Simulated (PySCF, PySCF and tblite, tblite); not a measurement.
# C7H11N: conformers and averaged spectra, part 2 of 2

PySCF and tblite. Atoms count from 0. The steps go on from the part before.

## Step 9: Couplings, conformer 1: B3LYP/pcSseg-1+pcJ-1

The job: settings as JSON, then the geometry in Å.

```
{"job": {"xc": "B3LYP", "basis": {"default": "pcSseg-1", "H": "pcJ-1"}, "nuclei": ["H", "F", "P", "Si", "B"], "kind": "j"}, "charge": 0, "multiplicity": 1}
C      3.682000     0.156939    -0.536987
N      2.575679     0.041956    -0.165230
C      1.227575    -0.090613     0.254042
C      0.508994     1.259956     0.211764
C     -0.943448     1.115165     0.650326
C     -1.679923     0.069499    -0.180254
C     -0.955574    -1.272154    -0.149209
C      0.496768    -1.136742    -0.590760
H      1.248545    -0.441491     1.301984
H      0.558412     1.643278    -0.821999
H      1.047013     1.981461     0.845726
H     -1.449985     2.090831     0.583574
H     -0.975068     0.823729     1.715780
H     -1.749841     0.419997    -1.225571
H     -2.714876    -0.045636     0.178981
H     -0.987891    -1.681154     0.876836
H     -1.470638    -2.006113    -0.788723
H      1.026417    -2.099293    -0.520785
H      0.546034    -0.820365    -1.646957
```

What it wrote:

```text
coarse grid: 15488 points
cycle   1  E = -327.9519711346  dE =  8.351e-01  |g| = 4.498e-01  |ddm| = 3.434e+00
cycle   2  E = -327.9304161887  dE =  2.155e-02  |g| = 5.411e-01  |ddm| = 8.677e-01
cycle   3  E = -328.0040452733  dE = -7.363e-02  |g| = 8.001e-02  |ddm| = 4.949e-01
cycle   4  E = -328.0049529386  dE = -9.077e-04  |g| = 4.741e-02  |ddm| = 8.717e-02
cycle   5  E = -328.0053251464  dE = -3.722e-04  |g| = 1.889e-02  |ddm| = 3.622e-02
cycle   6  E = -328.0054041900  dE = -7.904e-05  |g| = 3.739e-03  |ddm| = 1.718e-02
cycle   7  E = -328.0054074629  dE = -3.273e-06  |g| = 7.088e-04  |ddm| = 3.313e-03
final grid: 148544 points
cycle   8  E = -328.0718723411  dE = -5.822e-05  |g| = 5.429e-03  |ddm| = 3.481e-02
cycle   9  E = -328.0718668565  dE =  5.485e-06  |g| = 7.156e-03  |ddm| = 1.048e-02
cycle  10  E = -328.0718797518  dE = -1.290e-05  |g| = 8.252e-04  |ddm| = 6.232e-03
cycle  11  E = -328.0718798537  dE = -1.019e-07  |g| = 5.591e-04  |ddm| = 1.082e-03
cycle  12  E = -328.0718799175  dE = -6.382e-08  |g| = 1.317e-04  |ddm| = 3.875e-04
cycle  13  E = -328.0718799209  dE = -3.437e-09  |g| = 2.681e-05  |ddm| = 1.091e-04
cycle  14  E = -328.0718799211  dE = -1.507e-10  |g| = 4.595e-06  |ddm| = 2.207e-05
converged SCF energy = -328.0718799211

Indirect spin-spin couplings (Hz)
  i      j    bonds     total        FC       PSO       DSO        SD
  8 H    9 H    3     12.500    12.862     2.173    -2.535         -
  8 H   10 H    3      4.409     4.400    -0.064     0.074         -
  8 H   11 H    4     -0.635    -0.444     1.178    -1.370         -
  8 H   13 H    5     -0.251    -0.022     1.168    -1.397         -
  8 H   16 H    4     -0.634    -0.443     1.179    -1.370         -
  8 H   17 H    3      4.407     4.397    -0.064     0.073         -
  8 H   18 H    3     12.500    12.862     2.173    -2.535         -
  9 H   10 H    2    -14.624   -14.657     1.720    -1.688         -
  9 H   11 H    3      4.244     4.292     0.077    -0.125         -
  9 H   12 H    3     14.688    15.059     2.190    -2.561         -
  9 H   14 H    4     -0.532    -0.318     1.219    -1.433         -
  9 H   15 H    5     -0.257    -0.015     1.201    -1.444         -
  9 H   17 H    4     -0.559    -0.349     1.239    -1.450         -
 10 H   11 H    3      3.524     3.604     0.198    -0.277         -
 10 H   12 H    3      4.012     4.049     0.044    -0.081         -
 10 H   13 H    4     -0.590    -0.378     1.216    -1.428         -
 10 H   14 H    4      1.297     1.503     1.439    -1.645         -
 10 H   16 H    5      0.249     0.499     1.446    -1.696         -
 10 H   17 H    4      1.952     2.187     1.508    -1.743         -
 10 H   18 H    4     -0.559    -0.349     1.239    -1.450         -
 11 H   12 H    2    -15.470   -15.460     1.842    -1.852         -
 11 H   13 H    3      4.173     4.230     0.095    -0.152         -
 11 H   14 H    3      3.220     3.321     0.263    -0.364         -
 11 H   15 H    4     -0.560    -0.335     1.245    -1.469         -
 11 H   16 H    4      1.671     1.884     1.467    -1.680         -
 11 H   17 H    5      0.248     0.499     1.446    -1.696         -
 12 H   13 H    3     14.243    14.631     2.231    -2.618         -
 12 H   14 H    3      4.144     4.199     0.095    -0.149         -
 12 H   16 H    4     -0.559    -0.335     1.245    -1.469         -
 12 H   18 H    5     -0.257    -0.015     1.201    -1.443         -
 13 H   14 H    2    -15.078   -15.063     1.871    -1.887         -
 13 H   15 H    3     14.242    14.630     2.231    -2.618         -
 13 H   16 H    3      4.175     4.232     0.095    -0.152         -
 13 H   17 H    4     -0.592    -0.380     1.216    -1.428         -
 14 H   15 H    3      4.145     4.199     0.094    -0.149         -
 14 H   16 H    3      3.218     3.319     0.263    -0.364         -
 14 H   17 H    4      1.298     1.503     1.439    -1.645         -
 14 H   18 H    4     -0.532    -0.318     1.219    -1.433         -
 15 H   16 H    2    -15.474   -15.464     1.842    -1.852         -
 15 H   17 H    3      4.015     4.052     0.044    -0.080         -
 15 H   18 H    3     14.693    15.064     2.190    -2.561         -
 16 H   17 H    3      3.522     3.602     0.198    -0.277         -
 16 H   18 H    3      4.246     4.294     0.076    -0.125         -
 17 H   18 H    2    -14.622   -14.655     1.720    -1.687         -
```

Run time: 39 s. Hardware: 1 thread of Arm Neoverse V2, shared host; peak memory 1.2 GiB.

In short: HOMO -8.16 eV, LUMO 0.54 eV; dipole 4.21 D.

## Step 10: Couplings, conformer 2: B3LYP/pcSseg-1+pcJ-1

The job: settings as JSON, then the geometry in Å.

```
{"job": {"xc": "B3LYP", "basis": {"default": "pcSseg-1", "H": "pcJ-1"}, "nuclei": ["H", "F", "P", "Si", "B"], "kind": "j"}, "charge": 0, "multiplicity": 1}
C      1.981775    -1.423538     1.902088
N      1.709428    -0.861321     0.909314
C      1.329218    -0.177753    -0.279994
C      0.275003    -0.990054    -1.041195
C     -1.048410    -1.046200    -0.287783
C     -1.561733     0.352122     0.042932
C     -0.520860     1.161303     0.811087
C      0.803594     1.221772     0.059842
H      2.237299    -0.086901    -0.898211
H      0.663686    -2.000949    -1.239104
H      0.131924    -0.501828    -2.020167
H     -0.907113    -1.617213     0.646072
H     -1.791030    -1.601980    -0.881689
H     -2.497676     0.288313     0.620386
H     -1.811403     0.879265    -0.896188
H     -0.886934     2.182484     1.001639
H     -0.353270     0.701561     1.800309
H      0.672252     1.760689    -0.893915
H      1.564445     1.769478     0.637115
```

What it wrote:

```text
coarse grid: 15488 points
cycle   1  E = -327.9491794299  dE =  8.297e-01  |g| = 4.554e-01  |ddm| = 3.425e+00
cycle   2  E = -327.9262353071  dE =  2.294e-02  |g| = 5.496e-01  |ddm| = 8.849e-01
cycle   3  E = -328.0032949901  dE = -7.706e-02  |g| = 6.814e-02  |ddm| = 5.131e-01
cycle   4  E = -328.0041096369  dE = -8.146e-04  |g| = 3.020e-02  |ddm| = 7.750e-02
cycle   5  E = -328.0042090071  dE = -9.937e-05  |g| = 1.989e-02  |ddm| = 2.643e-02
cycle   6  E = -328.0042891559  dE = -8.015e-05  |g| = 3.942e-03  |ddm| = 1.500e-02
cycle   7  E = -328.0042928691  dE = -3.713e-06  |g| = 6.244e-04  |ddm| = 3.497e-03
final grid: 148544 points
cycle   8  E = -328.0716364286  dE = -6.062e-05  |g| = 5.952e-03  |ddm| = 3.841e-02
cycle   9  E = -328.0716296942  dE =  6.734e-06  |g| = 7.899e-03  |ddm| = 1.164e-02
cycle  10  E = -328.0716454383  dE = -1.574e-05  |g| = 7.191e-04  |ddm| = 6.977e-03
cycle  11  E = -328.0716454955  dE = -5.712e-08  |g| = 5.503e-04  |ddm| = 1.025e-03
cycle  12  E = -328.0716455578  dE = -6.236e-08  |g| = 1.294e-04  |ddm| = 3.794e-04
cycle  13  E = -328.0716455611  dE = -3.292e-09  |g| = 2.651e-05  |ddm| = 9.782e-05
cycle  14  E = -328.0716455613  dE = -1.538e-10  |g| = 4.333e-06  |ddm| = 2.419e-05
converged SCF energy = -328.0716455613

Indirect spin-spin couplings (Hz)
  i      j    bonds     total        FC       PSO       DSO        SD
  8 H    9 H    3      3.433     3.463     0.076    -0.106         -
  8 H   10 H    3      3.969     3.926    -0.210     0.253         -
  8 H   11 H    4     -0.862    -0.611     1.344    -1.596         -
  8 H   12 H    4      0.527     0.729     1.436    -1.638         -
  8 H   13 H    5      0.524     0.782     1.455    -1.712         -
  8 H   15 H    4      0.529     0.730     1.436    -1.637         -
  8 H   16 H    4     -0.862    -0.611     1.344    -1.596         -
  8 H   17 H    3      3.970     3.927    -0.210     0.253         -
  8 H   18 H    3      3.433     3.463     0.076    -0.106         -
  9 H   10 H    2    -14.951   -14.959     1.796    -1.788         -
  9 H   11 H    3      4.076     4.094    -0.039     0.021         -
  9 H   12 H    3      3.243     3.315     0.177    -0.249         -
  9 H   13 H    4      1.456     1.663     1.443    -1.650         -
  9 H   14 H    4     -0.587    -0.377     1.214    -1.424         -
  9 H   15 H    5      0.471     0.724     1.464    -1.717         -
  9 H   18 H    4      2.128     2.363     1.515    -1.750         -
 10 H   11 H    3     14.758    15.130     2.174    -2.545         -
 10 H   12 H    3      4.266     4.318     0.101    -0.152         -
 10 H   13 H    4     -0.553    -0.332     1.231    -1.452         -
 10 H   16 H    5     -0.262    -0.012     1.201    -1.451         -
 10 H   17 H    4      0.345     0.131    -1.361     1.575         -
 11 H   12 H    2    -15.512   -15.523     1.772    -1.761         -
 11 H   13 H    3      4.195     4.233     0.027    -0.064         -
 11 H   14 H    3     14.516    14.888     2.179    -2.551         -
 11 H   15 H    4     -0.609    -0.395     1.210    -1.424         -
 11 H   17 H    5     -0.262    -0.012     1.200    -1.451         -
 12 H   13 H    3      3.295     3.393     0.236    -0.334         -
 12 H   14 H    3      4.174     4.228     0.077    -0.131         -
 12 H   15 H    4      1.290     1.503     1.452    -1.665         -
 12 H   16 H    4     -0.610    -0.395     1.210    -1.424         -
 12 H   18 H    5      0.472     0.726     1.464    -1.717         -
 13 H   14 H    2    -14.938   -14.928     1.844    -1.854         -
 13 H   15 H    3      3.296     3.394     0.235    -0.333         -
 13 H   16 H    3      4.195     4.232     0.027    -0.064         -
 13 H   17 H    4     -0.551    -0.330     1.231    -1.451         -
 13 H   18 H    4      1.455     1.662     1.443    -1.650         -
 14 H   15 H    3      4.179     4.232     0.076    -0.129         -
 14 H   16 H    3     14.508    14.880     2.179    -2.551         -
 14 H   18 H    4     -0.586    -0.377     1.214    -1.424         -
 15 H   16 H    2    -15.504   -15.515     1.773    -1.762         -
 15 H   17 H    3      4.268     4.320     0.099    -0.151         -
 15 H   18 H    3      3.243     3.316     0.177    -0.250         -
 16 H   17 H    3     14.758    15.130     2.174    -2.545         -
 16 H   18 H    3      4.071     4.090    -0.037     0.019         -
 17 H   18 H    2    -14.957   -14.965     1.796    -1.788         -
```

It took 40 s on 1 thread of Arm Neoverse V2, shared host; peak memory 1.2 GiB.

Key values: HOMO -8.22 eV, LUMO 0.34 eV; dipole 3.79 D.

## Step 11: The ensemble: properties at WP04/pcSseg-1 in chloroform

The job: settings as JSON, then the geometry in Å.

```
{"job": {"study": "conf", "smiles": "[C-]#[N+]C1CCCCC1", "search": {"seed": 8019, "n_embed": 90, "ff_keep": 14, "window": 3.0, "nmax": 8, "temps": [250, 273.15, 298.15, 323.15, 373.15], "t_ref": 298.15, "order": 0.001, "geom": true}, "level": {"nmr": {"xc": "WP04", "basis": "pcSseg-1", "solvent": "chloroform"}, "sp": {"xc": "B3LYP", "basis": "def2-SVPD", "solvent": "chloroform"}, "j": {"xc": "B3LYP", "basis": {"default": "pcSseg-1", "H": "pcJ-1"}, "nuclei": ["H", "F", "P", "Si", "B"], "top": 4}}, "kind": "conf"}, "charge": 0, "multiplicity": 1}
C      1.981775    -1.423538     1.902088
N      1.709428    -0.861321     0.909314
C      1.329218    -0.177753    -0.279994
C      0.275003    -0.990054    -1.041195
C     -1.048410    -1.046200    -0.287783
C     -1.561733     0.352122     0.042932
C     -0.520860     1.161303     0.811087
C      0.803594     1.221772     0.059842
H      2.237299    -0.086901    -0.898211
H      0.663686    -2.000949    -1.239104
H      0.131924    -0.501828    -2.020167
H     -0.907113    -1.617213     0.646072
H     -1.791030    -1.601980    -0.881689
H     -2.497676     0.288313     0.620386
H     -1.811403     0.879265    -0.896188
H     -0.886934     2.182484     1.001639
H     -0.353270     0.701561     1.800309
H      0.672252     1.760689    -0.893915
H      1.564445     1.769478     0.637115
```

What it wrote:

```text
conformer  sym    E(xTB)   E(DFT)   G(298.15 K)  weight  dipole/D
    1     Cs      0.000    0.160    0.057   0.4759    5.208
    2     Cs      0.323    0.000    0.000   0.5241    4.850

mean shielding (ppm) by class
class atoms           250 K   273.15 K   298.15 K   323.15 K   373.15 K
  0 C  0              1.814      1.822      1.831      1.838       1.85
  1 N  1             49.502     49.483     49.465      49.45     49.424
  2 C  2             118.78    118.775     118.77    118.766    118.759
  3 C  3,7          136.507    136.493     136.48    136.468    136.449
  4 C  4,6          146.222    146.196    146.172    146.151    146.116
  5 C  5            143.856    143.862    143.867    143.872    143.879
  6 H  8             28.167      28.17     28.172     28.175     28.178
  7 H  9,18          29.918     29.921     29.923     29.925     29.928
  8 H  10,17         29.909     29.906     29.902     29.899     29.893
  9 H  11,16         29.924     29.925     29.926     29.926     29.927
 10 H  12,15         30.258      30.26     30.261     30.263     30.265
 11 H  13            30.212     30.215     30.218      30.22     30.224
 12 H  14            30.282      30.28     30.279     30.278     30.275
```

The search (ETKDG and KDG, MMFF94s, GFN2-xTB) embedded 90 structures, kept 4 distinct ones after the force field and 3 after xTB; 2 were carried on (window 3.0 kcal/mol at the search's own energies). Energies: B3LYP/def2-SVPD in chloroform with D3(BJ).

Conformer by conformer (298 K):

```csv
no.,group,mirror pair,ΔE xTB,ΔE DFT,ΔG,weight (%),μ (D),"A, B, C (GHz)"
1,Cs,no,0.00,0.16,0.06,47.6,5.21,"4.28, 1.47, 1.18"
2,Cs,no,0.32,0.00,0.00,52.4,4.85,"3.06, 1.85, 1.62"
```

Energies in kcal/mol. ΔG holds xTB vibrations and rotation, symmetry numbers and mirror pairs.

Weights (%) by temperature:

```csv
no.,250 K,273 K,298 K,323 K,373 K
2,53.7,53.0,52.4,51.9,51.0
1,46.3,47.0,47.6,48.1,49.0
```

Other ways of weighting, at the same temperature:

```csv
scheme,2,1,mean μ (D)
DFT free energy,52,48,5.02
"DFT energy, symmetry counted",57,43,5.00
DFT energy alone,57,43,5.00
"xTB energy, symmetry counted",37,63,5.08
xTB free energy,33,67,5.09
lowest conformer only,100,0,4.85
equal weights,50,50,5.03
```

Shifts against references run at the same level (¹⁵N NH3 249.6, ¹³C TMS 173.1, ¹H TMS 31.55 ppm of shielding), by class of atoms, at 298 K:

```csv
atoms,environment,no. 2,no. 1,average
C0,isocyanide carbon,171.9,170.6,171.3
C2,sp3 CH bonded to N,54.0,54.7,54.3
"C3, C7",sp3 CH2 in a ring,35.6,37.8,36.6
C5,sp3 CH2 in a ring,29.7,28.8,29.2
"C4, C6",sp3 CH2 in a ring,25.1,29.0,26.9
H8,hydrogen on an sp3 CH bonded to N,3.58,3.15,3.38
"H10, H17",hydrogen on an sp3 CH2 in a ring,1.36,1.96,1.65
"H9, H18",hydrogen on an sp3 CH2 in a ring,1.80,1.44,1.62
"H11, H16",hydrogen on an sp3 CH2 in a ring,1.68,1.56,1.62
H13,hydrogen on an sp3 CH2 in a ring,1.54,1.10,1.33
"H12, H15",hydrogen on an sp3 CH2 in a ring,1.40,1.16,1.29
H14,hydrogen on an sp3 CH2 in a ring,1.15,1.40,1.27
N1,isocyanide nitrogen,198.8,201.7,200.2
```

Couplings (Hz, B3LYP/pcSseg-1+pcJ-1; one pair named for each class), from conformers that hold 100 % of the weight:

```csv
pair,bonds,no. 2,no. 1,average
H11–H12,2,-15.5,-15.5,-15.5
H13–H14,2,-14.9,-15.1,-15.0
H9–H10,2,-14.9,-14.6,-14.8
H10–H11,3,14.8,3.5,9.4
H11–H14,3,14.5,3.2,9.1
H9–H12,3,3.2,14.7,8.7
H12–H13,3,3.3,14.2,8.5
H8–H9,3,3.4,12.5,7.8
H11–H13,3,4.2,4.2,4.2
H8–H10,3,4.0,4.4,4.2
H9–H11,3,4.1,4.2,4.2
H9–H18,4,2.1,0.0,1.1
H10–H17,4,0.3,1.9,1.1
H11–H16,4,0.0,1.7,0.8
H9–H13,4,1.5,0.0,0.8
H8–H11,4,-0.9,-0.6,-0.8
H12–H15,4,1.3,0.0,0.7
H10–H14,4,0.0,1.3,0.6
H11–H15,4,-0.6,-0.6,-0.6
```

Effective distances for nuclear Overhauser effects, ⟨r⁻⁶⟩^(−1/6) over all pairs of two classes (Å): H13···H14 1.77; H9···H10 1.98; H11···H12 1.98; H8···H10 2.45; H11···H13 2.48; H12···H14 2.48; H8···H9 2.68; H12···H13 2.69.

## Step 12: Summary of results

What follows sums up all 2 parts.

| quantity | value |
| --- | --- |
| conformers | 2; the first in weight is no. 2 (Cs), 52 % at 298 K |
| root-mean-square dipole | 5.02 D |
| averaged ¹³C shifts (WP04/pcSseg-1 in chloroform) | 171.3, 54.3, 36.6, 29.2, 26.9 ppm |
| averaged ¹H shifts (WP04/pcSseg-1 in chloroform) | 3.38, 1.65, 1.62, 1.62, 1.33, 1.29, 1.27 ppm |

**Reading.** At 298 K conformer 2 holds 52 % of the ensemble (54 % at 250 K, 51 % at 373 K). xTB puts no. 1 lowest, DFT no. 2. Among conformers over 5 %, H10, H17 differ by 0.59 ppm, while the average moves by 0.02 ppm from 250 to 373 K. Among vicinal couplings, H9–H12 differs most between the conformers listed (3.2 for no. 2, 14.7 for no. 1; average 8.7 Hz).
